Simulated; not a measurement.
# Rb5Yb: from a guess to a relaxed structure, part 2 of 2

The task: take a trial cell of Rb5Yb to zero force and stress.

DFT PBE, scalar-relativistic, plane waves, PAW.

## Step 4: Spin check on a coarse mesh

input.yaml

```yaml
crystal:
  lattice:
    - [0.0, 6.2778968562, 6.2778968562]
    - [6.2778968562, 0.0, 6.2778968562]
    - [6.2778968562, 6.2778968562, 0.0]
  atoms:
    - { symbol: Rb, position: [0.3742566663, 0.8772300011, 0.3742566663] }
    - { symbol: Rb, position: [0.3742566663, 0.3742566663, 0.3742566663] }
    - { symbol: Rb, position: [0.8772300011, 0.3742566663, 0.3742566663] }
    - { symbol: Rb, position: [0.3742566663, 0.3742566663, 0.8772300011] }
    - { symbol: Rb, position: [0.75, 0.75, 0.75] }
    - { symbol: Yb, position: [0.0, 0.0, 0.0], spin: 1.0 }
basis:
  ecutwfc: 420
kpoints:
  mp_grid: { grid: [4, 4, 4] }
hamiltonian:
  xc: pbe
scf:
  occupations: { method: gaussian, width: 0.1 }
  lower_state_search: "off"
output:
  forces: true
  stress: true
  eigenvalues: true
  populations: true
magnetization:
  spin_polarized: true
```

Run with:

```sh
> dft run input.yaml --threads 1 --pin off --max-ram 2560MiB --backend cpu --events-out ev --progress --plain --runs-dir out
```

Standard output (excerpt; [...] marks lines left out):

```text
[...]
SCF converged after 19 iterations
Magnetization: 0.0009 μB (34.5004 up, 34.4996 down)
Absolute magnetization: 0.0009 μB (∫|ρ↑−ρ↓|, with the PAW one-centre terms)
Spin contamination: 0.0000 ħ² per cell (⟨S²⟩ above its minimum at these occupations)
Per-site moments (μB) at R_I (Å): [(3.7106388915253355e-5, 1.8202574441998298), (3.710638891568644e-5, 1.8202574441998298), (3.7106388915484236e-5, 1.8202574441998298), (3.7106388915573595e-5, 1.8202574441998298), (6.698462497681814e-5, 2.1483806283195075), (0.00011250072567545638, [...]
Free energy (F): -30130.515746 eV
[...]
E sigma→0 (E₀):  -30130.492791 eV
Entropy (-TS):   -0.045910 eV (-7.652 meV/atom)
Fermi energy:    2.599694 eV
[...]
--- Forces (eV/Å), atoms counted from 1 ---
  atom   1  Rb    -0.00440600     0.00440600    -0.00440600
  atom   2  Rb     0.00440600     0.00440600     0.00440600
  atom   3  Rb     0.00440600    -0.00440600    -0.00440600
  atom   4  Rb    -0.00440600    -0.00440600     0.00440600
  atom   5  Rb     0.00000000    -0.00000000     0.00000000
  atom   6  Yb     0.00000000     0.00000000    -0.00000000
[...]
--- Stress (GPa, compression-positive) ---
        0.040543      -0.000000       0.000000
       -0.000000       0.040543      -0.000000
        0.000000      -0.000000       0.040543
  P = ⅓ Tr σ = 0.0405 GPa (0.405 kbar)
--- Band table (eV; the first three rows and the last of 16) ---
[...]
--- Löwdin populations: 6 sites ---
  site symbol       q [e]    m [muB]
     0     Rb      8.8778     0.0001
     1     Rb      8.8778     0.0001
     2     Rb      8.8778     0.0001
     3     Rb      8.8778     0.0001
     4     Rb      8.9698     0.0001
     5     Yb     24.1846     0.0001
  spilling = 0.004844 (of n_electrons = 69.000000)
```

Wall time 57 s (1 thread of Arm Neoverse V2, shared host); peak memory 0.75 GiB.

By site:

```csv
atom,Löwdin electrons
Rb1,8.88
Rb2,8.88
Rb3,8.88
Rb4,8.88
Rb5,8.97
Yb6,24.18
```

The Löwdin counts miss 0.33 of the 69 electrons, which the atomic orbitals do not span, so they are no charges.

The same cell is solved with trial moments on Yb. The largest site moment that stays is 0.00 μB and the cell's total 0.00 μB. The workflow keeps spin only above 0.25 μB on a site, so the next run goes without spin.

## Step 5: Full relaxation

The end of the coarse run is made exact in the group found at a tolerance of 0.06 Å and reduced to its primitive cell.

Changes to input.yaml since step 4:

```diff
@@ -11,3 +11,3 @@
     - { symbol: Rb, position: [0.75, 0.75, 0.75] }
-    - { symbol: Yb, position: [0.0, 0.0, 0.0], spin: 1.0 }
+    - { symbol: Yb, position: [0.0, 0.0, 0.0] }
 basis:
@@ -15,3 +15,3 @@
 kpoints:
-  mp_grid: { grid: [4, 4, 4] }
+  mp_grid: { grid: [6, 6, 6] }
 hamiltonian:
@@ -20,3 +20,2 @@
   occupations: { method: gaussian, width: 0.1 }
-  lower_state_search: "off"
 output:
@@ -25,4 +24,6 @@
   eigenvalues: true
-  populations: true
-magnetization:
-  spin_polarized: true
+relax:
+  adjacent_minimum: "off"
+  f_tol: 0.01
+  max_steps: 80
+  cell: { stress_tol: 0.05 }
```

Run with:

```sh
> dft run input.yaml --threads 1 --pin off --max-ram 2560MiB --backend cpu --events-out ev --progress --plain --runs-dir out
```

Standard output (excerpt; [...] marks lines left out):

```text
Warning: RAYON_NUM_THREADS=1 ignored (pool sized by the plan → 1); use --threads N
[...]
[... 4 set-up lines as earlier in the session ...]
[...]
Crystal: 6 atoms, lattice volume = 494.849 Å³
Basis set: ecut = 420 eV, 9721 PW (Γ), exchange–correlation on 120×120×120 points (8 copies of the dense FFT grid, shifted against one another)
Bands: 42, of which v1, the nominal top of the filled ones, is band 35 counted from 1 (34 counted from 0)
[... 1 set-up line as earlier in the session ...]
Space group: F-43m (ITA 216), of the structure as read, at distance tolerance 7.9e-5 Å
k-points: 16 of 216 (time reversal used)
[...]
        0.028723       0.000000       0.000000
        0.000000       0.028723      -0.000000
        0.000000      -0.000000       0.028723
  P = ⅓ Tr σ = 0.0287 GPa (0.287 kbar)
--- Band table (eV; the first three rows and the last of 16) ---
[...]
--- Relaxed structure (1 steps of the walk, 1 accepted, 1 SCFs on fresh bases) ---
  F+E_penalty+E_count = -30130.57960536 eV   max|allowed force component| = 1.016e-3 eV/Å   (the final SCF, on the basis selected at the relaxed cell)
  cell:  # Å, volume = 494.8488 Å³
    - [0.0, 6.2778968562, 6.2778968562]
    - [6.2778968562, 0.0, 6.2778968562]
    - [6.2778968562, 6.2778968562, 0.0]
  atoms:
    - { symbol: Rb, position: [0.3742566663, 0.8772300010999998, 0.3742566663] }
    - { symbol: Rb, position: [0.3742566663, 0.3742566663, 0.3742566663] }
    - { symbol: Rb, position: [0.8772300010999998, 0.3742566663, 0.3742566663] }
    - { symbol: Rb, position: [0.3742566663, 0.3742566663, 0.8772300010999998] }
    - { symbol: Rb, position: [0.7499999999999999, 0.7499999999999999, 0.7499999999999999] }
    - { symbol: Yb, position: [0.0, 0.0, 0.0] }
```

Run time: 69 s. Hardware: 1 thread of Arm Neoverse V2, shared host; peak memory 0.68 GiB.

Step by step:

```
step  E - E(step 1) (eV/cell)  largest force component (eV/Å)  pressure (GPa)  volume (Å³)
   1                   0.0000                          0.0010            0.03       494.85
   2                   0.0000                          0.0010            0.03       494.85
```

Step 1 is the start. Step 2 repeats the geometry before it on a plane-wave basis chosen anew for that cell, so its energy need not be comparable with the rows above.

Lengths and angles in the start's conventional setting:

|  | before | after | change |
| --- | --- | --- | --- |
| a (Å) | 12.556 | 12.556 | 0.0 % |
| b (Å) | 12.556 | 12.556 | 0.0 % |
| c (Å) | 12.556 | 12.556 | 0.0 % |
| volume (Å³/atom) | 82.47 | 82.47 | 0.0 % |
| shortest distance (Å) | 4.413 | 4.413 | 0.0 % |
| space group (0.01 Å) | F-43m | F-43m | same |

Forces and stress were held to the start's 24 operations: a distortion of lower symmetry was not tested.

## Step 6: Summary of results

What follows sums up all 2 parts. Changes of volume or cell count from the first structure of part 1.

```
                              quantity                                                                         value
symmetry at the end (tolerance 0.05 Å)                                                   space group F-43m (No. 216)
                     conventional cell  a = 12.556 Å, b = 12.556 Å, c = 12.556 Å, α = 90.00°, β = 90.00°, γ = 90.00°
                                volume                                                                 82.47 Å³/atom
              energy over the elements                                                                 +0.20 eV/atom
                       gap on the mesh                                                                  none (metal)
```

What this shows: The space group F-43m (No. 216) is kept, and the volume per atom grows by 93.7 % from the first guess. The formation energy is positive, so the separate elements lie lower. No finished test with a distortion of lower symmetry is shown, so the end may be a saddle point. Spin-orbit coupling is left out for Yb. Where the f shell of Ce or Yb is open, it has no Hubbard U here, which places its levels poorly. Other magnetic orders were not searched.
